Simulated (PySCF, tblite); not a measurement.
# C₁₀H₁₀Fe: changes of charge, part 2 of 2

tblite 0.8.0 and PySCF 2.14.0. Atoms count from 0. Earlier steps stand in the parts before.

### 8 Single point (C₁₀H₁₀Fe+ (doublet)): B3LYP-D3(BJ)/ma-def2-SVP

Geometry: PBE0-D3(BJ)/def2-SVP.

What the job is given:

```
{"job": {"kind": "sp", "xc": "B3LYP", "basis": "ma-def2-SVP", "d3": "d3bj", "grid": 2}, "charge": 1, "multiplicity": 2}
Fe    -0.002085     0.003936    -0.000460
C      1.202683    -0.000421     1.761993
C      0.377742     1.153263     1.717496
C     -0.980490     0.724463     1.655781
C     -0.987033    -0.704961     1.658772
C      0.366789    -1.146090     1.722546
C      1.204666     0.002106    -1.761241
C      0.374618     1.152274    -1.719956
C     -0.981820     0.717790    -1.658545
C     -0.982312    -0.711674    -1.658558
C      0.373589    -1.147170    -1.720175
H      2.292828    -0.005696     1.774695
H      0.725042     2.186384     1.709415
H     -1.856501     1.371453     1.621180
H     -1.868898    -1.344053     1.625808
H      0.704226    -2.182512     1.717501
H      2.294825     0.001558    -1.772900
H      0.717398     2.186924    -1.713183
H     -1.860585     1.361140    -1.625961
H     -1.861540    -1.354379    -1.625515
H      0.715525    -2.182106    -1.712662
```

What it wrote:

```text
final grid: 179056 points
cycle   1  E = -1650.2143604725  dE =  6.476e-10  |g| = 5.059e-05  |ddm| = 1.479e-04
converged SCF energy = -1650.2143604725
```

Wall time 6.6 min (1 thread of Intel Xeon 6975P-C, shared host); peak memory 1.3 GiB.

### 9 Single point (C10H10Fe): B3LYP-D3(BJ)/ma-def2-SVP in acetonitrile

Geometry: PBE0-D3(BJ)/def2-SVP.

What the job is given:

```
{"job": {"kind": "sp", "xc": "B3LYP", "basis": "ma-def2-SVP", "d3": "d3bj", "grid": 2, "solvent": "acetonitrile"}, "charge": 0, "multiplicity": 1}
Fe     0.000321     0.001711     0.000374
C      1.211434    -0.000304     1.638148
C      0.376095     1.155187     1.635854
C     -0.980919     0.717968     1.634323
C     -0.984428    -0.707779     1.635260
C      0.370408    -1.151654     1.637345
C      1.212814     0.001082    -1.637397
C      0.374985     1.154611    -1.636754
C     -0.980939     0.714428    -1.636074
C     -0.981281    -0.711200    -1.635850
C      0.374426    -1.152037    -1.636375
H      2.300191    -0.003008     1.619510
H      0.715138     2.189793     1.615236
H     -1.860150     1.359983     1.611914
H     -1.866789    -1.345515     1.613711
H      0.704361    -2.187940     1.618152
H      2.301558     0.000811    -1.617774
H      0.711723     2.189982    -1.616711
H     -1.861608     1.354517    -1.614996
H     -1.862252    -1.350867    -1.614579
H      0.710647    -2.187569    -1.616088
```

What it wrote:

```text
final grid: 179056 points
cycle   1  E = -1650.4573989346  dE = -4.309e-04  |g| = 2.578e-02  |ddm| = 1.399e+00
cycle   2  E = -1650.4560852656  dE =  1.314e-03  |g| = 9.825e-02  |ddm| = 4.284e-01
cycle   3  E = -1650.4573467767  dE = -1.262e-03  |g| = 3.566e-02  |ddm| = 2.925e-01
cycle   4  E = -1650.4575564337  dE = -2.097e-04  |g| = 1.786e-03  |ddm| = 1.012e-01
cycle   5  E = -1650.4575571294  dE = -6.957e-07  |g| = 6.567e-04  |ddm| = 8.691e-03
cycle   6  E = -1650.4575572127  dE = -8.329e-08  |g| = 1.654e-04  |ddm| = 6.189e-03
cycle   7  E = -1650.4575572172  dE = -4.462e-09  |g| = 1.758e-05  |ddm| = 5.423e-04
converged SCF energy = -1650.4575572172
```

Wall time 23 s (1 thread of Intel Xeon 6975P-C, shared host); peak memory 1.3 GiB.

### 10 Single point (C₁₀H₁₀Fe+ (doublet)): B3LYP-D3(BJ)/ma-def2-SVP in acetonitrile

Geometry: PBE0-D3(BJ)/def2-SVP.

What the job is given:

```
{"job": {"kind": "sp", "xc": "B3LYP", "basis": "ma-def2-SVP", "d3": "d3bj", "grid": 2, "solvent": "acetonitrile"}, "charge": 1, "multiplicity": 2}
Fe    -0.002085     0.003936    -0.000460
C      1.202683    -0.000421     1.761993
C      0.377742     1.153263     1.717496
C     -0.980490     0.724463     1.655781
C     -0.987033    -0.704961     1.658772
C      0.366789    -1.146090     1.722546
C      1.204666     0.002106    -1.761241
C      0.374618     1.152274    -1.719956
C     -0.981820     0.717790    -1.658545
C     -0.982312    -0.711674    -1.658558
C      0.373589    -1.147170    -1.720175
H      2.292828    -0.005696     1.774695
H      0.725042     2.186384     1.709415
H     -1.856501     1.371453     1.621180
H     -1.868898    -1.344053     1.625808
H      0.704226    -2.182512     1.717501
H      2.294825     0.001558    -1.772900
H      0.717398     2.186924    -1.713183
H     -1.860585     1.361140    -1.625961
H     -1.861540    -1.354379    -1.625515
H      0.715525    -2.182106    -1.712662
```

What it wrote:

```text
final grid: 179056 points
cycle   1  E = -1650.2895081165  dE =  1.548e-04  |g| = 4.952e-02  |ddm| = 1.390e+00
cycle   2  E = -1650.2650341802  dE =  2.447e-02  |g| = 2.821e-01  |ddm| = 6.368e-01
cycle   3  E = -1650.2903608970  dE = -2.533e-02  |g| = 9.722e-03  |ddm| = 4.523e-01
cycle   4  E = -1650.2904081640  dE = -4.727e-05  |g| = 5.320e-04  |ddm| = 4.236e-02
cycle   5  E = -1650.2904082740  dE = -1.100e-07  |g| = 3.208e-04  |ddm| = 3.261e-03
cycle   6  E = -1650.2904083277  dE = -5.367e-08  |g| = 6.829e-05  |ddm| = 2.399e-03
cycle   7  E = -1650.2904083297  dE = -2.063e-09  |g| = 2.939e-05  |ddm| = 3.369e-04
converged SCF energy = -1650.2904083297
```

Wall time 35 s (1 thread of Intel Xeon 6975P-C, shared host); peak memory 1.3 GiB.

### 11 Single point (C10H10Fe): B3LYP-D3(BJ)/ma-def2-SVP in dichloromethane

Geometry: PBE0-D3(BJ)/def2-SVP.

What the job is given:

```
{"job": {"kind": "sp", "xc": "B3LYP", "basis": "ma-def2-SVP", "d3": "d3bj", "grid": 2, "solvent": "dichloromethane"}, "charge": 0, "multiplicity": 1}
Fe     0.000321     0.001711     0.000374
C      1.211434    -0.000304     1.638148
C      0.376095     1.155187     1.635854
C     -0.980919     0.717968     1.634323
C     -0.984428    -0.707779     1.635260
C      0.370408    -1.151654     1.637345
C      1.212814     0.001082    -1.637397
C      0.374985     1.154611    -1.636754
C     -0.980939     0.714428    -1.636074
C     -0.981281    -0.711200    -1.635850
C      0.374426    -1.152037    -1.636375
H      2.300191    -0.003008     1.619510
H      0.715138     2.189793     1.615236
H     -1.860150     1.359983     1.611914
H     -1.866789    -1.345515     1.613711
H      0.704361    -2.187940     1.618152
H      2.301558     0.000811    -1.617774
H      0.711723     2.189982    -1.616711
H     -1.861608     1.354517    -1.614996
H     -1.862252    -1.350867    -1.614579
H      0.710647    -2.187569    -1.616088
```

What it wrote:

```text
final grid: 179056 points
cycle   1  E = -1650.4565964837  dE = -3.050e-04  |g| = 2.301e-02  |ddm| = 1.205e+00
cycle   2  E = -1650.4554937879  dE =  1.103e-03  |g| = 8.978e-02  |ddm| = 3.696e-01
cycle   3  E = -1650.4565626911  dE = -1.069e-03  |g| = 3.089e-02  |ddm| = 2.646e-01
cycle   4  E = -1650.4567208132  dE = -1.581e-04  |g| = 1.552e-03  |ddm| = 9.032e-02
cycle   5  E = -1650.4567213416  dE = -5.284e-07  |g| = 5.626e-04  |ddm| = 7.623e-03
cycle   6  E = -1650.4567214020  dE = -6.039e-08  |g| = 1.351e-04  |ddm| = 4.513e-03
cycle   7  E = -1650.4567214049  dE = -2.915e-09  |g| = 2.067e-05  |ddm| = 4.625e-04
converged SCF energy = -1650.4567214049
```

Run time: 23 s. Hardware: 1 thread of Intel Xeon 6975P-C, shared host; peak memory 1.3 GiB.

### 12 Single point (C₁₀H₁₀Fe+ (doublet)): B3LYP-D3(BJ)/ma-def2-SVP in dichloromethane

Geometry: PBE0-D3(BJ)/def2-SVP.

What the job is given:

```
{"job": {"kind": "sp", "xc": "B3LYP", "basis": "ma-def2-SVP", "d3": "d3bj", "grid": 2, "solvent": "dichloromethane"}, "charge": 1, "multiplicity": 2}
Fe    -0.002085     0.003936    -0.000460
C      1.202683    -0.000421     1.761993
C      0.377742     1.153263     1.717496
C     -0.980490     0.724463     1.655781
C     -0.987033    -0.704961     1.658772
C      0.366789    -1.146090     1.722546
C      1.204666     0.002106    -1.761241
C      0.374618     1.152274    -1.719956
C     -0.981820     0.717790    -1.658545
C     -0.982312    -0.711674    -1.658558
C      0.373589    -1.147170    -1.720175
H      2.292828    -0.005696     1.774695
H      0.725042     2.186384     1.709415
H     -1.856501     1.371453     1.621180
H     -1.868898    -1.344053     1.625808
H      0.704226    -2.182512     1.717501
H      2.294825     0.001558    -1.772900
H      0.717398     2.186924    -1.713183
H     -1.860585     1.361140    -1.625961
H     -1.861540    -1.354379    -1.625515
H      0.715525    -2.182106    -1.712662
```

What it wrote:

```text
final grid: 179056 points
cycle   1  E = -1650.2829962894  dE =  1.567e-04  |g| = 4.357e-02  |ddm| = 1.220e+00
cycle   2  E = -1650.2640530605  dE =  1.894e-02  |g| = 2.481e-01  |ddm| = 5.463e-01
cycle   3  E = -1650.2836565419  dE = -1.960e-02  |g| = 8.743e-03  |ddm| = 4.014e-01
cycle   4  E = -1650.2836952174  dE = -3.868e-05  |g| = 4.172e-04  |ddm| = 3.907e-02
cycle   5  E = -1650.2836952782  dE = -6.083e-08  |g| = 2.707e-04  |ddm| = 2.162e-03
cycle   6  E = -1650.2836953150  dE = -3.683e-08  |g| = 7.201e-05  |ddm| = 1.673e-03
cycle   7  E = -1650.2836953173  dE = -2.317e-09  |g| = 2.702e-05  |ddm| = 3.013e-04
converged SCF energy = -1650.2836953173
```

Run time: 35 s. Hardware: 1 thread of Intel Xeon 6975P-C, shared host; peak memory 1.3 GiB.

### 13 Single point (C10H10Fe): B3LYP-D3(BJ)/ma-def2-SVP in N,N-dimethylformamide

Geometry: PBE0-D3(BJ)/def2-SVP.

What the job is given:

```
{"job": {"kind": "sp", "xc": "B3LYP", "basis": "ma-def2-SVP", "d3": "d3bj", "grid": 2, "solvent": "N,N-dimethylformamide"}, "charge": 0, "multiplicity": 1}
Fe     0.000321     0.001711     0.000374
C      1.211434    -0.000304     1.638148
C      0.376095     1.155187     1.635854
C     -0.980919     0.717968     1.634323
C     -0.984428    -0.707779     1.635260
C      0.370408    -1.151654     1.637345
C      1.212814     0.001082    -1.637397
C      0.374985     1.154611    -1.636754
C     -0.980939     0.714428    -1.636074
C     -0.981281    -0.711200    -1.635850
C      0.374426    -1.152037    -1.636375
H      2.300191    -0.003008     1.619510
H      0.715138     2.189793     1.615236
H     -1.860150     1.359983     1.611914
H     -1.866789    -1.345515     1.613711
H      0.704361    -2.187940     1.618152
H      2.301558     0.000811    -1.617774
H      0.711723     2.189982    -1.616711
H     -1.861608     1.354517    -1.614996
H     -1.862252    -1.350867    -1.614579
H      0.710647    -2.187569    -1.616088
```

What it wrote:

```text
final grid: 179056 points
cycle   1  E = -1650.4574108014  dE = -4.329e-04  |g| = 2.582e-02  |ddm| = 1.402e+00
cycle   2  E = -1650.4560942744  dE =  1.317e-03  |g| = 9.836e-02  |ddm| = 4.292e-01
cycle   3  E = -1650.4573583305  dE = -1.264e-03  |g| = 3.573e-02  |ddm| = 2.929e-01
cycle   4  E = -1650.4575687991  dE = -2.105e-04  |g| = 1.789e-03  |ddm| = 1.014e-01
cycle   5  E = -1650.4575694974  dE = -6.983e-07  |g| = 6.582e-04  |ddm| = 8.707e-03
cycle   6  E = -1650.4575695811  dE = -8.370e-08  |g| = 1.659e-04  |ddm| = 6.218e-03
cycle   7  E = -1650.4575695855  dE = -4.457e-09  |g| = 1.754e-05  |ddm| = 5.434e-04
converged SCF energy = -1650.4575695855
```

It took 23 s on 1 thread of Intel Xeon 6975P-C, shared host; peak memory 1.3 GiB.

### 14 Single point (C10H10Fe+ (doublet)): B3LYP-D3(BJ)/ma-def2-SVP in N,N-dimethylformamide

Geometry: PBE0-D3(BJ)/def2-SVP.

What the job is given:

```
{"job": {"kind": "sp", "xc": "B3LYP", "basis": "ma-def2-SVP", "d3": "d3bj", "grid": 2, "solvent": "N,N-dimethylformamide"}, "charge": 1, "multiplicity": 2}
Fe    -0.002085     0.003936    -0.000460
C      1.202683    -0.000421     1.761993
C      0.377742     1.153263     1.717496
C     -0.980490     0.724463     1.655781
C     -0.987033    -0.704961     1.658772
C      0.366789    -1.146090     1.722546
C      1.204666     0.002106    -1.761241
C      0.374618     1.152274    -1.719956
C     -0.981820     0.717790    -1.658545
C     -0.982312    -0.711674    -1.658558
C      0.373589    -1.147170    -1.720175
H      2.292828    -0.005696     1.774695
H      0.725042     2.186384     1.709415
H     -1.856501     1.371453     1.621180
H     -1.868898    -1.344053     1.625808
H      0.704226    -2.182512     1.717501
H      2.294825     0.001558    -1.772900
H      0.717398     2.186924    -1.713183
H     -1.860585     1.361140    -1.625961
H     -1.861540    -1.354379    -1.625515
H      0.715525    -2.182106    -1.712662
```

What it wrote:

```text
final grid: 179056 points
cycle   1  E = -1650.2895976256  dE =  1.546e-04  |g| = 4.961e-02  |ddm| = 1.392e+00
cycle   2  E = -1650.2650399519  dE =  2.456e-02  |g| = 2.826e-01  |ddm| = 6.382e-01
cycle   3  E = -1650.2904533244  dE = -2.541e-02  |g| = 9.735e-03  |ddm| = 4.531e-01
cycle   4  E = -1650.2905007142  dE = -4.739e-05  |g| = 5.340e-04  |ddm| = 4.240e-02
cycle   5  E = -1650.2905008251  dE = -1.109e-07  |g| = 3.218e-04  |ddm| = 3.281e-03
cycle   6  E = -1650.2905008791  dE = -5.401e-08  |g| = 6.821e-05  |ddm| = 2.412e-03
cycle   7  E = -1650.2905008811  dE = -2.050e-09  |g| = 2.938e-05  |ddm| = 3.376e-04
converged SCF energy = -1650.2905008811
```

Wall time 36 s (1 thread of Intel Xeon 6975P-C, shared host); peak memory 1.3 GiB.

### 15 Changes of charge: B3LYP-D3(BJ)/ma-def2-SVP

This step combines the energies above: geometries from PBE0-D3(BJ)/def2-SVP, zero-point and thermal terms from GFN2-xTB.

What the job is given:

```
{"job": {"kind": "rx", "dirs": [1], "deep": 6, "no_vertical": 1, "level": {"xc": "B3LYP", "basis": "ma-def2-SVP", "d3": "d3bj", "solvents": ["acetonitrile", "dichloromethane", "N,N-dimethylformamide"]}}, "charge": 0, "multiplicity": 1}
Fe     0.000321     0.001711     0.000374
C      1.211434    -0.000304     1.638148
C      0.376095     1.155187     1.635854
C     -0.980919     0.717968     1.634323
C     -0.984428    -0.707779     1.635260
C      0.370408    -1.151654     1.637345
C      1.212814     0.001082    -1.637397
C      0.374985     1.154611    -1.636754
C     -0.980939     0.714428    -1.636074
C     -0.981281    -0.711200    -1.635850
C      0.374426    -1.152037    -1.636375
H      2.300191    -0.003008     1.619510
H      0.715138     2.189793     1.615236
H     -1.860150     1.359983     1.611914
H     -1.866789    -1.345515     1.613711
H      0.704361    -2.187940     1.618152
H      2.301558     0.000811    -1.617774
H      0.711723     2.189982    -1.616711
H     -1.861608     1.354517    -1.614996
H     -1.862252    -1.350867    -1.614579
H      0.710647    -2.187569    -1.616088
```

Output (the driver's rows laid out field by field):

```text
ionisation and electron attachment, B3LYP-D3(BJ)/ma-def2-SVP // PBE0-D3(BJ)/def2-SVP

row 1
  change                  oxidation
  charge                  1
  multiplicity            2
  formula                 C10H10Fe
  kept                    yes
  pieces                  1
  point_group             C2v
  adiabatic_electronic_ev 6.4661
  adiabatic_ev            6.4486
  free_energy_ev          6.3669
  s2                      0.781
  bonds_moved             0 1 2.037 2.135; 0 6 2.038 2.135; 0 5 2.036 2.104; 0 10 2.037 2.103
  spin_on                 0 Fe 1.202
  charge_moved            0 Fe 0.246
  vertical_back_ev        6.433
  relaxation_parent_ev    0.0331
  solution                solvent acetonitrile, absolute_potential_v 4.4492, solvation_parent_kj -14.63, solvation_ion_kj -199.66; solvent dichloromethane, absolute_potential_v 4.6091, solvation_parent_kj -12.43, solvation_ion_kj -182.04; solvent N,N-dimethylformamide, absolute_potential_v 4.447, solvation_parent_kj -14.66, solvation_ion_kj -199.91
```

Wall time 11 min (1 thread of Intel Xeon 6975P-C, shared host); peak memory 1.3 GiB.

### 16 Results

The summary covers parts 1 to 2.

| quantity | value |
| --- | --- |
| strongest single infrared mode (GFN2-xTB) | 3119 cm⁻¹, 133 km/mol |
| zero-point energy (GFN2-xTB) | 100.5 kcal/mol |

All 57 modes are real, so the xTB geometry is a minimum. Unscaled tight-binding wavenumbers are off by several per cent, some by more. Its intensities can rank the bands wrongly.
